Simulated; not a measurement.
# An Al vacancy in zincblende AlN, 63 atoms, charge −3, part 2 of 2

PAW.

## 4. Nudged elastic band for the jump

The input, in.yaml:

```yaml
crystal:
  lattice:
    - [8.755444, 0.000000, 0.000000]
    - [0.000000, 8.755444, 0.000000]
    - [0.000000, 0.000000, 8.755444]
  atoms:
    - { symbol: Al, position: [0.000129, 0.999898, 0.000332] }
    - { symbol: Al, position: [0.000120, 0.999861, 0.500417] }
    - { symbol: Al, position: [0.000087, 0.499973, 0.000331] }
    - { symbol: Al, position: [0.000160, 0.499876, 0.500307] }
    - { symbol: Al, position: [0.500258, 0.999927, 0.000326] }
    - { symbol: Al, position: [0.500101, 0.999905, 0.500313] }
    - { symbol: Al, position: [0.500117, 0.499871, 0.000346] }
    - { symbol: Al, position: [0.250629, 0.250383, 0.999342] }
    - { symbol: Al, position: [0.253255, 0.253030, 0.503205] }
    - { symbol: Al, position: [0.250542, 0.749526, 0.001409] }
    - { symbol: Al, position: [0.253160, 0.746853, 0.497568] }
    - { symbol: Al, position: [0.749756, 0.250315, 0.001400] }
    - { symbol: Al, position: [0.747117, 0.252866, 0.497623] }
    - { symbol: Al, position: [0.749670, 0.749392, 0.999146] }
    - { symbol: Al, position: [0.746891, 0.746628, 0.502835] }
    - { symbol: Al, position: [0.250627, 0.998924, 0.250824] }
    - { symbol: Al, position: [0.250527, 0.000973, 0.749944] }
    - { symbol: Al, position: [0.253219, 0.502794, 0.253438] }
    - { symbol: Al, position: [0.253155, 0.497143, 0.747327] }
    - { symbol: Al, position: [0.749739, 0.000942, 0.250766] }
    - { symbol: Al, position: [0.749637, 0.998679, 0.749854] }
    - { symbol: Al, position: [0.747072, 0.497218, 0.253408] }
    - { symbol: Al, position: [0.746921, 0.502438, 0.747121] }
    - { symbol: Al, position: [0.999116, 0.250388, 0.250834] }
    - { symbol: Al, position: [0.001189, 0.250288, 0.749954] }
    - { symbol: Al, position: [0.001209, 0.749518, 0.250713] }
    - { symbol: Al, position: [0.998980, 0.749416, 0.749819] }
    - { symbol: Al, position: [0.503014, 0.253049, 0.253487] }
    - { symbol: Al, position: [0.497432, 0.252937, 0.747278] }
    - { symbol: Al, position: [0.497364, 0.746862, 0.253338] }
    - { symbol: Al, position: [0.502642, 0.746692, 0.747147] }
    - { symbol: N, position: [0.125264, 0.124848, 0.125376] }
    - { symbol: N, position: [0.123220, 0.122909, 0.625421] }
    - { symbol: N, position: [0.123286, 0.624872, 0.123362] }
    - { symbol: N, position: [0.124531, 0.625704, 0.626172] }
    - { symbol: N, position: [0.625306, 0.122897, 0.123457] }
    - { symbol: N, position: [0.626081, 0.124151, 0.626242] }
    - { symbol: N, position: [0.626128, 0.625705, 0.124632] }
    - { symbol: N, position: [0.637946, 0.637694, 0.638166] }
    - { symbol: N, position: [0.374773, 0.374359, 0.124692] }
    - { symbol: N, position: [0.362632, 0.362323, 0.638246] }
    - { symbol: N, position: [0.375623, 0.877146, 0.123386] }
    - { symbol: N, position: [0.374589, 0.875948, 0.626156] }
    - { symbol: N, position: [0.877518, 0.375226, 0.123422] }
    - { symbol: N, position: [0.876266, 0.374271, 0.626151] }
    - { symbol: N, position: [0.875585, 0.875151, 0.125225] }
    - { symbol: N, position: [0.877261, 0.876899, 0.625232] }
    - { symbol: N, position: [0.374788, 0.124186, 0.374906] }
    - { symbol: N, position: [0.375602, 0.122892, 0.877639] }
    - { symbol: N, position: [0.362704, 0.637715, 0.362817] }
    - { symbol: N, position: [0.374597, 0.625619, 0.876453] }
    - { symbol: N, position: [0.877552, 0.122897, 0.375699] }
    - { symbol: N, position: [0.875526, 0.124729, 0.875683] }
    - { symbol: N, position: [0.876355, 0.625675, 0.374745] }
    - { symbol: N, position: [0.877296, 0.624731, 0.877390] }
    - { symbol: N, position: [0.124566, 0.374405, 0.374908] }
    - { symbol: N, position: [0.123262, 0.375159, 0.877663] }
    - { symbol: N, position: [0.123291, 0.877159, 0.375685] }
    - { symbol: N, position: [0.125097, 0.875144, 0.875657] }
    - { symbol: N, position: [0.638174, 0.362288, 0.362823] }
    - { symbol: N, position: [0.626010, 0.374252, 0.876453] }
    - { symbol: N, position: [0.626028, 0.875935, 0.374753] }
    - { symbol: N, position: [0.625124, 0.876909, 0.877437] }
  symmetry: { detect: false }
kpoints:
  mp_grid: { grid: [1, 1, 1], shift: [0.25, 0.25, 0.25] }
hamiltonian:
  xc: pbesol
total_charge: -3
scf:
  occupations: { method: fermi_dirac, width: 0.01 }
neb:
  images: 5
  f_tol: 0.06
  max_iterations: 90
  relax_end_points: true
  final_atoms:
    - { symbol: Al, position: [0.000129, 0.999898, 0.000332] }
    - { symbol: Al, position: [0.000120, 0.999861, 0.500417] }
    - { symbol: Al, position: [0.000087, 0.499973, 0.000331] }
    - { symbol: Al, position: [0.000160, 0.499876, 0.500307] }
    - { symbol: Al, position: [0.500258, 0.999927, 0.000326] }
    - { symbol: Al, position: [0.500101, 0.999905, 0.500313] }
    - { symbol: Al, position: [0.500117, 0.499871, 0.000346] }
    - { symbol: Al, position: [0.250629, 0.250383, 0.999342] }
    - { symbol: Al, position: [0.253255, 0.253030, 0.503205] }
    - { symbol: Al, position: [0.250542, 0.749526, 0.001409] }
    - { symbol: Al, position: [0.253160, 0.746853, 0.497568] }
    - { symbol: Al, position: [0.749756, 0.250315, 0.001400] }
    - { symbol: Al, position: [0.747117, 0.252866, 0.497623] }
    - { symbol: Al, position: [0.749670, 0.749392, 0.999146] }
    - { symbol: Al, position: [0.746891, 0.746628, 0.502835] }
    - { symbol: Al, position: [0.250627, 0.998924, 0.250824] }
    - { symbol: Al, position: [0.250527, 0.000973, 0.749944] }
    - { symbol: Al, position: [0.500000, 0.500000, 0.500000] }
    - { symbol: Al, position: [0.253155, 0.497143, 0.747327] }
    - { symbol: Al, position: [0.749739, 0.000942, 0.250766] }
    - { symbol: Al, position: [0.749637, 0.998679, 0.749854] }
    - { symbol: Al, position: [0.747072, 0.497218, 0.253408] }
    - { symbol: Al, position: [0.746921, 0.502438, 0.747121] }
    - { symbol: Al, position: [0.999116, 0.250388, 0.250834] }
    - { symbol: Al, position: [0.001189, 0.250288, 0.749954] }
    - { symbol: Al, position: [0.001209, 0.749518, 0.250713] }
    - { symbol: Al, position: [0.998980, 0.749416, 0.749819] }
    - { symbol: Al, position: [0.503014, 0.253049, 0.253487] }
    - { symbol: Al, position: [0.497432, 0.252937, 0.747278] }
    - { symbol: Al, position: [0.497364, 0.746862, 0.253338] }
    - { symbol: Al, position: [0.502642, 0.746692, 0.747147] }
    - { symbol: N, position: [0.125264, 0.124848, 0.125376] }
    - { symbol: N, position: [0.123220, 0.122909, 0.625421] }
    - { symbol: N, position: [0.123286, 0.624872, 0.123362] }
    - { symbol: N, position: [0.124531, 0.625704, 0.626172] }
    - { symbol: N, position: [0.625306, 0.122897, 0.123457] }
    - { symbol: N, position: [0.626081, 0.124151, 0.626242] }
    - { symbol: N, position: [0.626128, 0.625705, 0.124632] }
    - { symbol: N, position: [0.637946, 0.637694, 0.638166] }
    - { symbol: N, position: [0.374773, 0.374359, 0.124692] }
    - { symbol: N, position: [0.362632, 0.362323, 0.638246] }
    - { symbol: N, position: [0.375623, 0.877146, 0.123386] }
    - { symbol: N, position: [0.374589, 0.875948, 0.626156] }
    - { symbol: N, position: [0.877518, 0.375226, 0.123422] }
    - { symbol: N, position: [0.876266, 0.374271, 0.626151] }
    - { symbol: N, position: [0.875585, 0.875151, 0.125225] }
    - { symbol: N, position: [0.877261, 0.876899, 0.625232] }
    - { symbol: N, position: [0.374788, 0.124186, 0.374906] }
    - { symbol: N, position: [0.375602, 0.122892, 0.877639] }
    - { symbol: N, position: [0.362704, 0.637715, 0.362817] }
    - { symbol: N, position: [0.374597, 0.625619, 0.876453] }
    - { symbol: N, position: [0.877552, 0.122897, 0.375699] }
    - { symbol: N, position: [0.875526, 0.124729, 0.875683] }
    - { symbol: N, position: [0.876355, 0.625675, 0.374745] }
    - { symbol: N, position: [0.877296, 0.624731, 0.877390] }
    - { symbol: N, position: [0.124566, 0.374405, 0.374908] }
    - { symbol: N, position: [0.123262, 0.375159, 0.877663] }
    - { symbol: N, position: [0.123291, 0.877159, 0.375685] }
    - { symbol: N, position: [0.125097, 0.875144, 0.875657] }
    - { symbol: N, position: [0.638174, 0.362288, 0.362823] }
    - { symbol: N, position: [0.626010, 0.374252, 0.876453] }
    - { symbol: N, position: [0.626028, 0.875935, 0.374753] }
    - { symbol: N, position: [0.625124, 0.876909, 0.877437] }
```

Started as:

```
> dft run in.yaml --threads 8 --pin off --max-ram 118750MiB --runs-dir r --events-out ev --progress --plain --backend cuda --devices 0, --max-vram 170GiB
```

From the report of the run (the log itself wasn't saved):

```
                           item             value
                    plane waves             13205
                       k points                 1
                          bands               191
                      electrons               256
SCF iterations of the last step                 6
               free energy (eV)       -28430.1274
        E at zero smearing (eV)       -28430.1274
              Fermi energy (eV)             9.160
           largest force (eV/Å)  0.010 on atom 28
```

Run time: 22 s. Hardware: 1 × NVIDIA GB200 with 8 threads of Arm Neoverse-V2, shared host; peak host memory 2.1 GiB.

Images of the final band:

```
image  path (Å)  energy (eV)  Al18: x      y  z (Å)
    0      0.00        0.000    2.218  4.402  2.219
    1      0.58        0.771    2.531  4.251  2.533
    2      1.16        1.735    2.890  4.066  2.892
    3      1.74        2.034    3.276  3.979  3.277
    4      2.32        1.729    3.668  4.057  3.669
    5      2.91        0.781    4.032  4.240  4.033
    6      3.49        0.000    4.350  4.397  4.351
```

At the highest image the nearest atoms to Al18 are N50 at 1.75 Å, N56 at 2.21 Å, N40 at 2.21 Å, N41 at 2.23 Å, N60 at 2.23 Å.

The barrier read from these images is 2.03 eV, at the single k point (¼, ¼, ¼) in a cell of 63 atoms.

## 5. HSE06 on the same atoms

The input, in.yaml:

```yaml
crystal:
  lattice:
    - [8.755444, 0.000000, 0.000000]
    - [0.000000, 8.755444, 0.000000]
    - [0.000000, 0.000000, 8.755444]
  atoms:
    - { symbol: Al, position: [0.000928, 0.000471, 0.001091] }
    - { symbol: Al, position: [0.994407, 0.000973, 0.500347] }
    - { symbol: Al, position: [0.003459, 0.504665, 0.003622] }
    - { symbol: Al, position: [0.006841, 0.498368, 0.497479] }
    - { symbol: Al, position: [0.500184, 0.000973, 0.994570] }
    - { symbol: Al, position: [0.502149, 0.996646, 0.502312] }
    - { symbol: Al, position: [0.497316, 0.498368, 0.007005] }
    - { symbol: Al, position: [0.253518, 0.258376, 0.008650] }
    - { symbol: Al, position: [0.242579, 0.231852, 0.507970] }
    - { symbol: Al, position: [0.247899, 0.745094, 0.003225] }
    - { symbol: Al, position: [0.250010, 0.755180, 0.500398] }
    - { symbol: Al, position: [0.751171, 0.252263, 0.999440] }
    - { symbol: Al, position: [0.741980, 0.258316, 0.497067] }
    - { symbol: Al, position: [0.751283, 0.750223, 0.999005] }
    - { symbol: Al, position: [0.746947, 0.744999, 0.502345] }
    - { symbol: Al, position: [0.248053, 0.996421, 0.248215] }
    - { symbol: Al, position: [0.250184, 0.001166, 0.756029] }
    - { symbol: Al, position: [0.374163, 0.454488, 0.374330] }
    - { symbol: Al, position: [0.253075, 0.498175, 0.743611] }
    - { symbol: Al, position: [0.755866, 0.001166, 0.250347] }
    - { symbol: Al, position: [0.749305, 0.000382, 0.749468] }
    - { symbol: Al, position: [0.743448, 0.498175, 0.253239] }
    - { symbol: Al, position: [0.746883, 0.504471, 0.747046] }
    - { symbol: Al, position: [0.008487, 0.258376, 0.253681] }
    - { symbol: Al, position: [0.999277, 0.252263, 0.751334] }
    - { symbol: Al, position: [0.003062, 0.745094, 0.248062] }
    - { symbol: Al, position: [0.998841, 0.750223, 0.751447] }
    - { symbol: Al, position: [0.507807, 0.231853, 0.242742] }
    - { symbol: Al, position: [0.496904, 0.258316, 0.742143] }
    - { symbol: Al, position: [0.500235, 0.755180, 0.250173] }
    - { symbol: Al, position: [0.502182, 0.744999, 0.747110] }
    - { symbol: N, position: [0.125720, 0.127091, 0.125883] }
    - { symbol: N, position: [0.118289, 0.116941, 0.632346] }
    - { symbol: N, position: [0.115877, 0.635028, 0.116040] }
    - { symbol: N, position: [0.125137, 0.628111, 0.625788] }
    - { symbol: N, position: [0.632183, 0.116941, 0.118452] }
    - { symbol: N, position: [0.625033, 0.127156, 0.625197] }
    - { symbol: N, position: [0.625625, 0.628111, 0.125300] }
    - { symbol: N, position: [0.634884, 0.635092, 0.635048] }
    - { symbol: N, position: [0.386205, 0.368750, 0.137765] }
    - { symbol: N, position: [0.364343, 0.368157, 0.613490] }
    - { symbol: N, position: [0.376095, 0.879460, 0.119655] }
    - { symbol: N, position: [0.374503, 0.879657, 0.631138] }
    - { symbol: N, position: [0.875866, 0.376103, 0.126828] }
    - { symbol: N, position: [0.875010, 0.376081, 0.624195] }
    - { symbol: N, position: [0.875612, 0.876772, 0.125548] }
    - { symbol: N, position: [0.874773, 0.876624, 0.625270] }
    - { symbol: N, position: [0.375173, 0.116693, 0.375336] }
    - { symbol: N, position: [0.375400, 0.132232, 0.875690] }
    - { symbol: N, position: [0.375758, 0.654864, 0.375922] }
    - { symbol: N, position: [0.375312, 0.621786, 0.875474] }
    - { symbol: N, position: [0.875528, 0.132232, 0.375563] }
    - { symbol: N, position: [0.875288, 0.126138, 0.875451] }
    - { symbol: N, position: [0.875311, 0.621786, 0.375475] }
    - { symbol: N, position: [0.875251, 0.624042, 0.875414] }
    - { symbol: N, position: [0.137602, 0.368751, 0.386368] }
    - { symbol: N, position: [0.126665, 0.376103, 0.876029] }
    - { symbol: N, position: [0.119492, 0.879460, 0.376258] }
    - { symbol: N, position: [0.125385, 0.876772, 0.875775] }
    - { symbol: N, position: [0.613328, 0.368157, 0.364506] }
    - { symbol: N, position: [0.624032, 0.376081, 0.875173] }
    - { symbol: N, position: [0.630975, 0.879657, 0.374666] }
    - { symbol: N, position: [0.625107, 0.876624, 0.874937] }
  symmetry: { detect: false }
kpoints:
  mp_grid: { grid: [1, 1, 1], shift: [0.25, 0.25, 0.25] }
hamiltonian:
  xc: hse06
total_charge: -3
scf:
  occupations: { method: fermi_dirac, width: 0.01 }
output:
  forces: true
  eigenvalues: true
  populations: true
  charged_corrections: { epsilon: 8.5 }
  eigenstates: { kpoints: [[0.25, 0.25, 0.25]], e_range: [-6.0, 6.0], localisation: true }
```

Started as:

```
> dft run in.yaml --threads 8 --pin off --max-ram 118750MiB --runs-dir r --events-out ev --progress --plain --backend cuda --devices 0, --max-vram 170GiB
```

The log of this run was not kept. Its report gave:

```
                   item             value
            plane waves             13205
               k points                 1
                  bands               191
              electrons               256
         SCF iterations                17
   outer exchange loops                 2
       free energy (eV)       -29016.2375
E at zero smearing (eV)       -29016.2375
      Fermi energy (eV)             9.054
   largest force (eV/Å)  0.216 on atom 34
     monopole term (eV)             2.470
```

Run time: 7.2 s. Hardware: 1 × NVIDIA GB200 with 8 threads of Arm Neoverse-V2, shared host; peak host memory 2.4 GiB.

Spacing of the frontier levels at the single k point (¼, ¼, ¼): 3.80 eV (7.156 to 10.953 eV).

The states next to the gap (eigenstates.tsv), from the top filled level:

```
level (eV)  spin  filling  atoms sharing it  main element  its share  largest atom
     -0.21  both     2.00               4.5             N       0.88    N39 (0.33)
      0.00  both     2.00               4.4             N       0.88    N50 (0.41)
      3.80  both     0.00              51.6            Al       0.62             –
      4.11  both     0.00              55.7            Al       0.62             –
      4.12  both     0.00              54.7            Al       0.62             –
```

## 6. Results

This closing draws on all 2 parts.

| level | time | top filled to lowest empty (eV) |
| --- | --- | --- |
| PBEsol, relaxation | 3.4 s (GPU) | 2.70 |
| HSE06 | 7.2 s (GPU) | 4.01 |
| HSE06, at the band's top | 7.2 s (GPU) | 3.80 |

| quantity | value |
| --- | --- |
| relaxation | 5 recorded steps, 2.45 eV gained |
| largest shift | 0.24 Å (N50) |
| barrier forwards, backwards | 2.03, 2.03 eV |
| jump | Al by 3.02 Å |
| band iterations | 9 |
| top less start by HSE06 | 2.27 eV |

**What this shows.** Relaxation gains 2.45 eV, with shifts up to 0.24 Å (N50). The PBEsol barrier is 2.03 eV forwards and 2.03 eV back, about 79 times kT at 300 K, without charge corrections. The cell's size and k points aren't converged for it. The top is a first-order saddle. On the same two geometries HSE06 gives 2.27 eV. At the same k points, PBEsol gives a spacing 1.31 eV smaller than the 4.01 eV of HSE06. In a defect cell this spacing can involve defect levels, so it need not be the gap.
